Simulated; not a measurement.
# Co2Sb3Se2: one run, from forces to fields

The system is Co2Sb3Se2, a structure type of another compound, with these elements put in. Wanted, at the geometry given: whether it is a metal or has a gap, how the charge is shared and how far the cell is from equilibrium.

Method: DFT, r2SCAN, no spin polarisation, plane waves, PAW.

## Step 1: The system as given

Symmetry: R-3m, No. 166, trigonal system. Conventional cell: a = 5.789 Å, b = 5.789 Å, c = 14.723 Å, α = 90.00°, β = 90.00°, γ = 120.00°. Sb (site symmetry 2/m) is surrounded by 2 Se at 2.37 Å. Se (site symmetry 3m) has 3 Sb at 2.37 Å and 1 Co at 3.23 Å as nearest neighbours. Around Co (site symmetry -3m) lie 6 Sb at 2.89 Å and 2 Se at 3.23 Å. Co (site symmetry -3m) is surrounded by 6 Sb at 2.97 Å.

The coordinates stand in the input below.

It is a restart: the density comes from an earlier run on this cell.

## Step 2: The calculation

Contents of input.yaml:

```yaml
crystal:
  lattice:
    - [2.894277, 5.01303, 0.0]
    - [-2.894277, 5.01303, 0.0]
    - [0.0, -3.34202, 4.907703]
  atoms:
    - { symbol: Sb, position: [0.0, 0.0, 0.5] }
    - { symbol: Sb, position: [0.5, 0.0, 0.5] }
    - { symbol: Sb, position: [0.0, 0.5, 0.5] }
    - { symbol: Se, position: [0.2809, 0.2809, 0.8427] }
    - { symbol: Se, position: [0.7191, 0.7191, 0.1573] }
    - { symbol: Co, position: [0.5, 0.5, 0.5] }
    - { symbol: Co, position: [0.0, 0.0, 0.0] }
  symmetry: { tolerance: 0.0003 }
kpoints:
  mp_grid: { grid: [7, 7, 7], shift: [0, 0, 0] }
  band_path:
    path:
      - [0.0, 0.0, 0.0]
      - [0.0, 0.0, 0.5]
      - [0.25604558, -0.25604558, 0.5]
      - [0.25604558, -0.48790885, 0.24395442]
      - [0.5, 0.0, 0.0]
      - [0.0, 0.0, 0.0]
      - [0.37197721, -0.37197721, 0.0]
      - [0.25604558, -0.37197721, 0.37197721]
      - [0.0, -0.5, 0.5]
      - [0.0, 0.0, 0.0]
    npoints: 6
magnetization:
  spin_polarized: false
scf:
  occupations: { method: fermi_dirac, width: 0.0831 }
  lower_state_search: "off"
  max_iter: 200
hamiltonian:
  pseudopotentials: { kind: paw }
  xc: r2scan
basis:
  ecutwfc: 500
  fft_grid_basis: typed
output:
  forces: true
  stress: true
  eigenvalues: true
  bader: true
  populations: true
  elf: true
  write_potential: true
  volumetric_format: npy
  dos:
    e_range: [-12, 8]
    de: 0.05
    projected: { site_lists: { Co: [Co], Sb: [Sb], Se: [Se] } }
checkpoint:
  read: saved_state
```

What it wrote:

```text
Warning: crystal.lattice misses the space group found at crystal.symmetry.tolerance 3.0e-4 in a digit that the deck types, which is why this is a warning: making the lattice exact moves one of its numbers by a whole unit of that number's last typed decimal, or more. The operation that it misses by the most changes a squared length by the fraction 1.66e-6. The run uses the lattice that is a stretch of the typed one, with no rotation, onto the one that keeps every operation to a double's rounding (on a very oblique basis the stretch itself rounds by more); the deck's lattice vector that moved farthest moved by 2.78e-6 Å. To run the lattice as typed, set crystal.symmetry.tolerance under 1.66e-6, the least fraction by which an operation that the lattice misses changes a squared length (the same key also sets how far an atom may lie from its image, so lowering it can lose operations that the atoms keep only within it), or set crystal.symmetry.detect: false (a key that needs symmetry detection or time reversal refuses this as the deck is read). crystal.lattice made exact, in Å and degrees: [[2.8942756099781684, 5.013032407589592, 2.413021440971855e-16], [-2.8942756099781684, 5.013032407589592, 2.413021440971855e-16], [0.0, -3.3420216050597285, 4.907703]]. Pasted over the deck's crystal.lattice, beside positions in fractional coordinates, it runs the same cell (given as lengths and angles, that cell in the form's own orientation, a rigid turn of the misfit's size from the one run here, for which a checkpoint.post_process_only pass over this run's state can be refused: where this run relaxes nothing, give such a pass this deck's own crystal.lattice, as typed; behind a relaxation, as crystal.lattice, the state's own cell, identity.cell in its checkpoint.json), and a matrix so pasted ends this notice, except on a very skew basis of the lattice, where the rounding of the pasted numbers themselves can read as a misfit: the cell is then moved again, and that move is told again. The lattice as run is in this notice's lattice.as_run_ang field (Run.prep()["deck_notices"] in Python, the deck_notice line of an events file, deck_notices of dft run --dry-run=json, or deck_notices in record.json in the deck's checkpoint.write directory).
Warning: RAYON_NUM_THREADS=1 ignored (pool sized by the plan → 1); use --threads N
Engine: dft, aarch64-unknown-linux-gnu
Pseudopotentials: kind: paw
Pseudopotential: Sb, paw, valence charge 15, recommended cutoff 500 eV (meta_gga), Sb.paw
Pseudopotential: Se, paw, valence charge 16, recommended cutoff 500 eV (meta_gga), Se.paw
Pseudopotential: Co, paw, valence charge 17, recommended cutoff 500 eV (meta_gga), Co.paw
Functional definition: r2SCAN
  parameter k0 = 0.174
  parameter k1 = 0.065
  parameter a1 = 4.9479
  exchange = r2scan_x(k0 = k0, k1 = k1, a1 = a1)
  correlation = r2scan_c
Crystal: 7 atoms, lattice volume = 142.413 Å³
Basis set: ecut = 500 eV, 3611 PW (Γ), exchange–correlation on 180×180×180 points (64 copies of the dense FFT grid, shifted against one another)
Bands: 67, of which v1, the nominal top of the filled ones, is band 56 counted from 1 (55 counted from 0)
Symmetry: 12 space group operations
Space group: R-3m (ITA 166), of the structure as read, at distance tolerance 1.6e-3 Å
k-points: 44 of 343
Non-local potential: Sb, projectors of the file, l = 0: 2, l = 1: 2, l = 2: 2, l = 3: 2
Non-local potential: Se, projectors of the file, l = 0: 2, l = 1: 2, l = 2: 3, l = 3: 1
Non-local potential: Co, projectors of the file, l = 0: 3, l = 1: 2, l = 2: 3, l = 3: 1
PAW form: soft (Blöchl's): semilocal exchange-correlation on the pseudo side does not see the compensation charge
PAW frozen core: Sb, regenerated for the run's functional (the file was generated under x = pbe(κ = 0.804, μ = 0.2195149727645171), c = pbe(β = 0.06672455060314922))
PAW frozen core: Se, regenerated for the run's functional (the file was generated under x = pbe(κ = 0.804, μ = 0.2195149727645171), c = pbe(β = 0.06672455060314922))
PAW frozen core: Co, regenerated for the run's functional (the file was generated under x = pbe(κ = 0.804, μ = 0.2195149727645171), c = pbe(β = 0.06672455060314922))
PAW one-centre angular grid: Sb, 590 points (default); XC on 160 Gauss nodes
PAW one-centre angular grid: Se, 590 points (default); XC on 160 Gauss nodes
PAW one-centre angular grid: Co, 590 points (default); XC on 160 Gauss nodes
Initial density: read from a saved state, or passed on in memory by an earlier SCF of this step, an earlier step, the calling program or the single point that the run made first
Initial wavefunctions: pseudopotential atomic-orbital guess
Functional: x = r2scan, c = r2scan; τ floored in thin density (d = 2e-4 eV/Å³)
iter 1 solved again at ethr=9.44e-6 eV; its pass at ethr=3.10e-3 eV (dr2=1.05e-2 eV) is discarded
SCF iter   1: F=-40704.402787 eV  HF=-40704.375053 eV  |F-HF|=2.77e-2  |Δ(HF+E_count)|=         —  Δρ=4.15e-3  dr2=8.51e-3  dr2_τ=1.42e-2  ethr=9.44e-6  ⟨swp⟩=2.2  Hψ=16541  notcnv=0
preconditioner: auto → Kerker (q_TF=auto, 2.617 Å⁻¹)  [metal: Δε(μ)=0.006 eV  Ē_g=8.093 eV  σ=0.083 eV  W_gap=0.02  n_scr=52 (ndim 8)  ℏωp=20.9 eV  f_vac=0.000  D(μ)=10.57/eV (n_scr^D=118)]
SCF iter   2: F=-40703.727903 eV  HF=-40704.416550 eV  |F-HF|=6.89e-1  |Δ(HF+E_count)|=   4.15e-2  Δρ=2.30e-2  dr2=7.62e-1  dr2_τ=7.40e-3  ethr=7.67e-6  ⟨swp⟩=2.0  Hψ=6072  notcnv=0  recentre
SCF iter   3: F=-40704.399591 eV  HF=-40704.399477 eV  |F-HF|=1.14e-4  |Δ(HF+E_count)|=   1.71e-2  Δρ=4.32e-3  dr2=1.37e-2  dr2_τ=3.64e-3  ethr=7.67e-6  ⟨swp⟩=2.0  Hψ=5701  notcnv=0
SCF iter   4: F=-40704.409802 eV  HF=-40704.400803 eV  |F-HF|=9.00e-3  |Δ(HF+E_count)|=   1.33e-3  Δρ=3.14e-3  dr2=2.07e-3  dr2_τ=2.99e-3  ethr=7.67e-6  ⟨swp⟩=1.0  Hψ=3124  notcnv=0
SCF iter   5: F=-40704.410541 eV  HF=-40704.403226 eV  |F-HF|=7.32e-3  |Δ(HF+E_count)|=   2.42e-3  Δρ=2.67e-3  dr2=1.05e-3  dr2_τ=2.34e-3  ethr=1.87e-6  ⟨swp⟩=1.0  Hψ=3124  notcnv=0
SCF iter   6: F=-40704.410869 eV  HF=-40704.408468 eV  |F-HF|=2.40e-3  |Δ(HF+E_count)|=   5.24e-3  Δρ=1.48e-3  dr2=3.90e-4  dr2_τ=7.45e-4  ethr=9.44e-7  ⟨swp⟩=2.0  Hψ=3988  notcnv=0
SCF iter   7: F=-40704.411024 eV  HF=-40704.411015 eV  |F-HF|=8.78e-6  |Δ(HF+E_count)|=   2.55e-3  Δρ=3.61e-4  dr2=8.79e-5  dr2_τ=5.30e-6  ethr=3.51e-7  ⟨swp⟩=2.0  Hψ=5623  notcnv=0
SCF iter   8: F=-40704.411087 eV  HF=-40704.411095 eV  |F-HF|=8.73e-6  |Δ(HF+E_count)|=   7.99e-5  Δρ=2.81e-4  dr2=6.52e-5  dr2_τ=2.92e-6  ethr=7.92e-8  ⟨swp⟩=1.2  Hψ=2956  notcnv=0
SCF iter   9: F=-40704.411089 eV  HF=-40704.411107 eV  |F-HF|=1.80e-5  |Δ(HF+E_count)|=   1.18e-5  Δρ=1.76e-4  dr2=5.09e-5  dr2_τ=2.06e-6  ethr=5.87e-8  ⟨swp⟩=2.0  Hψ=3142  notcnv=0
SCF iter  10: F=-40704.411098 eV  HF=-40704.411121 eV  |F-HF|=2.33e-5  |Δ(HF+E_count)|=   1.41e-5  Δρ=1.67e-4  dr2=3.60e-5  dr2_τ=9.72e-7  ethr=4.58e-8  ⟨swp⟩=1.0  Hψ=2948  notcnv=0
SCF iter  11: F=-40704.411115 eV  HF=-40704.411124 eV  |F-HF|=9.92e-6  |Δ(HF+E_count)|=   3.25e-6  Δρ=9.98e-5  dr2=1.32e-5  dr2_τ=2.11e-7  ethr=3.24e-8  ⟨swp⟩=1.0  Hψ=2948  notcnv=0
SCF iter  12: F=-40704.411122 eV  HF=-40704.411125 eV  |F-HF|=3.04e-6  |Δ(HF+E_count)|=   1.88e-7  Δρ=4.93e-5  dr2=3.82e-6  dr2_τ=3.31e-8  ethr=1.19e-8  ⟨swp⟩=1.0  Hψ=2948  notcnv=0
SCF iter  13: F=-40704.411124 eV  HF=-40704.411125 eV  |F-HF|=4.32e-7  |Δ(HF+E_count)|=   9.16e-8  Δρ=2.42e-5  dr2=6.61e-7  dr2_τ=1.12e-8  ethr=3.44e-9  ⟨swp⟩=1.0  Hψ=2948  notcnv=0
SCF iter  14: F=-40704.411120 eV  HF=-40704.411125 eV  |F-HF|=5.16e-6  |Δ(HF+E_count)|=   9.08e-8  Δρ=6.22e-5  dr2=5.65e-6  dr2_τ=4.84e-8  ethr=5.96e-10  ⟨swp⟩=2.0  Hψ=3237  notcnv=0  recentre
SCF iter  15: F=-40704.411125 eV  HF=-40704.411125 eV  |F-HF|=1.19e-8  |Δ(HF+E_count)|=   8.19e-8  Δρ=5.55e-6  dr2=3.92e-8  dr2_τ=4.23e-9  ethr=9.01e-11  ⟨swp⟩=7.1  Hψ=18136  notcnv=0
SCF 1 converged in 15 iterations: F = -40704.411125 eV  dr2 = 3.92e-8
NSCF: frozen V_eff on 55 k-points
SCF converged after 15 iterations
Free energy (F): -40704.411125 eV
Harris-Foulkes:  -40704.411125 eV  (|F-HF|=1.19e-8)
Internal energy: -40704.161283 eV  (E = F + TS)
E sigma→0 (E₀):  -40704.286204 eV
Entropy (-TS):   -0.249842 eV (-35.692 meV/atom)
Fermi energy:    12.666882 eV
--- Per-component energies (eV) ---
  E_band       = -1807.531680
  E_kinetic    = 1789.441439
  E_local      = -16433.587126  (includes V_loc(G=0)·N_el)
  E_nonlocal   = 851.503984
  E_hartree    = 7534.460021
  E_xc         = -896.614945
  E_vxc        = -983.025958  (∫ρ·V_xc dr)
  E_paw        = -20726.759606  (= ΣΔE_a)
  E_vpaw       = -2161.018675  (= ΣTr[D̂ρ^β])
  E_aug_tail   = -0.000343  (compensation charges beyond the density's cutoff)
  E_vtau       = 60.215642  (kinetic-family band-sum trace: ∫τ·v_τ [+ j·A + Jᵃ·Aᵃ] dr)
  E_ewald      = -12820.002865
  E_core_change = -2.601842  (= ΣΔE_core)
  E_smearing   = -0.249842  (= −TS)
  E_closure    = 0.000000  (closes the sum)
  Σ components = -40704.411125   (vs F -40704.411125, Δ=0.00e0)
--- Forces (eV/Å), atoms counted from 1 ---
  atom   1  Sb    -0.00000000    -0.00000000     0.00000000
  atom   2  Sb    -0.00000000     0.00000000     0.00000000
  atom   3  Sb    -0.00000000     0.00000000     0.00000000
  atom   4  Se    -0.00000000    -0.00000000    10.76325498
  atom   5  Se     0.00000000     0.00000000   -10.76325498
  atom   6  Co    -0.00000000     0.00000000     0.00000000
  atom   7  Co     0.00000000     0.00000000     0.00000000
  max |Σ_I F_I| component: 3.55e-15 eV/Å
--- Stress (GPa, compression-positive) ---
       28.101403       0.000000      -0.000000
        0.000000      28.101403       0.000000
       -0.000000       0.000000      26.516560
  P = ⅓ Tr σ = 27.5731 GPa (275.731 kbar)
--- Band table (eV; the first three rows and the last of 44) ---
  k-point 0: bands = ["-84.7716", "-84.5365", "-46.7633", "-46.7633", "-46.6373", "-46.5242", "-46.3679", "-46.3679", "-36.6052", "-36.6052", "-36.6041", "-36.6036", "-36.6032", "-36.6032", "-36.5515", "-36.5515", "-36.5511", "-36.5511", "-18.2506", "-18.0568", "-18.0397", "-18.0397", "-17.9403", "-17.9403", "-17.7632", "-17.7632", "-17.7182", "-17.7106", "-17.6647", "-17.6647", "-17.6249", "-17.6249", "-17.5409", "-4.8188", "-3.3513", "2.3541", "2.8980", "2.8980", "5.1215", "6.1698", "6.1698", "8.0969", "8.3846", "8.3846", "8.4565", "10.0670", "10.0670", "11.6483", "11.8430", "11.8430", "12.1806", "12.1806", "12.4396", "12.4475", "12.4475", "12.8370", "12.8370", "12.8705", "15.9602", "15.9602", "17.0717", "17.3542", "18.1036", "18.7643", "19.4398", "19.4398", "19.8867"]
  k-point 1: bands = ["-84.7716", "-84.5365", "-46.7633", "-46.7633", "-46.6373", "-46.5242", "-46.3679", "-46.3679", "-36.6052", "-36.6052", "-36.6041", "-36.6036", "-36.6032", "-36.6032", "-36.5515", "-36.5515", "-36.5511", "-36.5511", "-18.2506", "-18.0567", "-18.0397", "-18.0397", "-17.9403", "-17.9403", "-17.7632", "-17.7632", "-17.7180", "-17.7106", "-17.6648", "-17.6648", "-17.6249", "-17.6249", "-17.5409", "-4.7750", "-3.4019", "2.3559", "2.9025", "2.9025", "4.8720", "6.0443", "6.0443", "8.1133", "8.4532", "8.4532", "8.9065", "10.3441", "10.3441", "11.8221", "11.8273", "11.8273", "12.1896", "12.1896", "12.4009", "12.4371", "12.4371", "12.8351", "12.8351", "13.0858", "15.7846", "16.0753", "16.0753", "17.3788", "17.7816", "18.2796", "18.2796", "18.9918", "18.9918"]
  k-point 2: bands = ["-84.7716", "-84.5365", "-46.7633", "-46.7633", "-46.6373", "-46.5242", "-46.3679", "-46.3679", "-36.6051", "-36.6051", "-36.6041", "-36.6036", "-36.6033", "-36.6033", "-36.5515", "-36.5515", "-36.5512", "-36.5512", "-18.2505", "-18.0564", "-18.0397", "-18.0397", "-17.9402", "-17.9402", "-17.7631", "-17.7631", "-17.7176", "-17.7106", "-17.6648", "-17.6648", "-17.6248", "-17.6248", "-17.5409", "-4.6626", "-3.5293", "2.3574", "2.9137", "2.9137", "4.4295", "5.7966", "5.7966", "8.2449", "8.6152", "8.6152", "9.8773", "10.9781", "10.9781", "11.7875", "11.7875", "12.1345", "12.2163", "12.2163", "12.2995", "12.4266", "12.4266", "12.8561", "12.8561", "13.1625", "15.1825", "16.2149", "16.2149", "16.5166", "17.1096", "17.1096", "17.4354", "17.8367", "17.8367"]
  k-point 43: bands = ["-84.7716", "-84.5365", "-46.7634", "-46.7633", "-46.6373", "-46.5242", "-46.3679", "-46.3679", "-36.6050", "-36.6045", "-36.6045", "-36.6036", "-36.6036", "-36.6033", "-36.5515", "-36.5513", "-36.5513", "-36.5511", "-18.1205", "-18.0648", "-17.9802", "-17.9753", "-17.9441", "-17.9209", "-17.8490", "-17.7906", "-17.7887", "-17.6851", "-17.6802", "-17.6634", "-17.6415", "-17.6291", "-17.6174", "-4.2064", "-3.9262", "1.8986", "2.1295", "2.1634", "5.9139", "5.9698", "6.7792", "8.6127", "8.9250", "9.3576", "10.1246", "10.7904", "11.2334", "11.5411", "11.8578", "11.9453", "12.0974", "12.1646", "12.2936", "12.2960", "12.4120", "12.5879", "12.7170", "13.9358", "14.3368", "15.1229", "15.2875", "16.3391", "16.3536", "17.0597", "17.9509", "18.5083", "18.8995"]
--- Löwdin populations: 7 sites ---
  site symbol       q [e]
     0     Sb     14.7743
     1     Sb     14.7743
     2     Sb     14.7743
     3     Se     16.2809
     4     Se     16.2809
     5     Co     16.6480
     6     Co     16.6631
  spilling = 0.007246 (of n_electrons = 111.000000)
--- Bader charges: 7 sites ---
  site symbol  charge [e]  shift [e]
     0     Sb      0.3695     0.0003
     1     Sb      0.3694     0.0003
     2     Sb      0.3695     0.0003
     3     Se     -0.7631     0.0004
     4     Se     -0.7631     0.0004
     5     Co      0.1935     0.0013
     6     Co      0.2243     0.0004
  estimated error of the sums over rays = 5.8e-4 e
```

Wall time 3.4 min (1 thread of an Arm CPU, shared host); peak memory 1 GiB.

## Step 3: How far from equilibrium

The largest forces, with each atom's nearest neighbour:

```csv
atom,force (eV/Å),nearest,distance (Å),direction
Se5,10.763,Sb2,2.37,(others are as near)
Se4,10.763,Sb1,2.37,(others are as near)
```

Diagonalising the stress gives 26.52, 28.10, 28.10 GPa, so P = 27.57 GPa (positive in compression).

## Step 4: Band structure

bands.tsv at the labelled points (eV, zero at the Fermi level):

```
point  band 54  band 55  band 56  band 57  band 58  band 59
    Γ    -0.22    -0.22     0.17     0.17     0.20     3.29
    T    -0.23    -0.10     0.11     0.28     0.28     1.85
   H2    -0.26    -0.09     0.12     0.26     0.48     2.34
   H0    -0.26    -0.09     0.12     0.26     0.48     2.34
    L    -0.14     0.01     0.14     0.25     0.37     0.43
    Γ    -0.22    -0.22     0.17     0.17     0.20     3.29
   S0    -0.31    -0.28    -0.21     0.18     1.38     1.39
   S2    -0.31    -0.28    -0.21     0.18     1.38     1.39
    F    -0.37    -0.28    -0.23     0.12     0.38     1.62
    Γ    -0.22    -0.22     0.17     0.17     0.20     3.29
```

The same bands between the corners:

```
distance (1/Å)  band 56  band 57
          0.00     0.17     0.17
          0.21     0.17     0.17
          0.43     0.21     0.21
          0.64     0.11     0.28
          0.83     0.13     0.20
          1.01     0.08     0.15
          1.20     0.12     0.26
          1.37    -0.18     0.17
          1.54    -0.18     0.17
          1.71     0.12     0.26
          1.89    -0.15     0.10
          2.07    -0.06     0.12
          2.24     0.14     0.25
          2.46     0.10     0.15
          2.68     0.13     0.14
          2.90     0.17     0.17
          3.17     0.04     0.23
          3.44    -0.09     0.04
          3.71    -0.21     0.18
          3.86    -0.13     0.12
          4.01    -0.13     0.12
          4.16    -0.21     0.18
          4.25    -0.22     0.26
          4.35    -0.23     0.24
          4.44    -0.23     0.12
          4.69    -0.14     0.39
          4.95    -0.02     0.30
          5.20     0.17     0.17
```

## Step 5: Density of states

States per cell by energy window, from dos.tsv and pdos.tsv (tetrahedra; eV from the Fermi level):

```
from    to  total  Co s  Co d  Sb s  Sb p  Se p
-4.5  -4.0   1.37  0.11  0.09  0.05  0.78  0.29
-4.0  -3.5   1.61  0.07  0.16  0.06  0.97  0.29
-3.5  -3.0   1.26  0.09  0.18  0.09  0.61  0.23
-3.0  -2.5   1.62  0.10  0.28  0.15  0.58  0.43
-2.5  -2.0   1.86  0.06  0.42  0.18  0.19  0.91
-2.0  -1.5   2.45  0.03  0.92  0.19  0.44  0.76
-1.5  -1.0   2.43  0.02  1.18  0.15  0.39  0.61
-1.0  -0.5   6.88  0.06  5.67  0.21  0.33  0.43
-0.5   0.0   8.65  0.16  7.30  0.24  0.36  0.43
 0.0   0.5   2.93  0.16  1.82  0.24  0.13  0.51
 0.5   1.0   1.67  0.23  0.61  0.19  0.41  0.10
 1.0   1.5   0.64  0.09  0.16  0.04  0.26  0.02
 1.5   2.0   1.03  0.16  0.18  0.05  0.49  0.02
 2.0   2.5   1.37  0.36  0.15  0.06  0.46  0.08
 2.5   3.0   1.50  0.37  0.12  0.04  0.50  0.10
```

## Step 6: Atomic charges

By element, from the tables in the log (a charge is positive for electrons lost):

```
element  atoms  Bader charge (e)  Bader volume (Å³)  Löwdin charge (e)
     Sb      3             +0.37               20.1              +0.23
     Se      2             -0.76               24.0              -0.28
     Co      2    +0.19 to +0.22       16.7 to 17.5     +0.34 to +0.35
```

Löwdin charges rest on a small set of atomic orbitals that misses 0.7 % of the electrons, so they need not add up to the cell's charge and can differ from Bader's even in sign.

## Step 7: Real-space fields

Maps in the plane spanned by b and c at height 0.000 along a (axes of the input's cell), one cell: b runs left to right (18 points from zero), c bottom to top (18 points), 119° apart. Near the nuclei they are pseudo-fields.

Valence density. Ten steps from '0' (0.05 e/Å³) to '9' (57.70 e/Å³), finer at the low end (step k begins (100^(k/10) - 1)/99 of the way up):
```
741000000000000147
310000000000000134
000000000000000011
000000000000000000
000000000000000000
111100000111100000
343110011343110011
664110114664100014
863100136863100136
641000146641101146
311001134311001134
100000111100000111
000000000000000000
000000000000000000
011000000000000000
343100000000000001
774100000000000014
973100000000000137
```

ELF. Ten even steps from '0' (0.00) to '9' (0.99):
```
941100001100001149
311100123210011134
112111344311121111
344323343323443111
543333333333454334
333333333333344344
111332233111344443
000322230000333330
001333310001333310
003333300003222300
134444311133223311
344344333333333333
543345433333333334
311134432334332344
111112111344311121
343111001232100111
994110000110000114
993110000000001139
```

Atoms within 0.2 Å of the plane, in fractions of b and c: Sb at (0.00, 0.50), Sb at (0.50, 0.50), Co at (0.00, 0.00).

At the density minimum on each short contact:

| contact | length (Å) | minimum at (fraction) | density (e/Å³) | ELF |
| --- | --- | --- | --- | --- |
| Sb1–Se4 | 2.371 | 0.47 | 0.669 | 0.46 |
| Co6–Sb1 | 2.894 | 0.45 | 0.252 | 0.37 |
| Co6–Se4 | 3.226 | 0.45 | 0.093 | 0.09 |

```
fraction  Sb1–Se4  Co6–Sb1  Co6–Se4
     0.2     6.39     4.04     2.39
     0.3     1.76    0.671    0.291
     0.4     0.77    0.274    0.103
     0.5    0.677    0.267    0.107
     0.6     0.86    0.402    0.226
     0.7      1.7    0.856    0.588
     0.8     7.12     3.58     2.33
```

(Smooth valence density in e/Å³ at fractions of each contact.)

## Step 8: Results

| quantity | value |
| --- | --- |
| largest force | 10.763 eV/Å on Se |
| pressure | 27.6 GPa |
| formation energy (elements from separate runs) | 1.77 eV/atom |
| character | metal |
| density of states, mean within 0.25 eV of the Fermi level | 13 per eV per cell |
| Bader charges | Sb +0.37, Se -0.76, Co +0.19 to +0.22 e |

What this shows: Bands cross the Fermi level: a metal; within 0.25 eV of the Fermi level the density of states averages 13 per eV per cell, mostly Co d (74 %). Forces reach 10.8 eV/Å, so the geometry is far from rest and the levels are not those of the relaxed cell. By Bader's partition Sb gives up most (+0.37 e) and Se takes most (-0.76 e). Se feels the largest force, 10.76 eV/Å, so the positions are not relaxed. The geometry is far from any minimum; its shortest contact is 2.37 Å. The pressure of 27.6 GPa says the cell is too small, and unequal principal stresses would change its shape.

Keep in mind: an odd count of electrons without spin polarisation forces a partly filled band; no spin polarisation, so a magnetic state may lie lower; atoms or cell far from equilibrium.
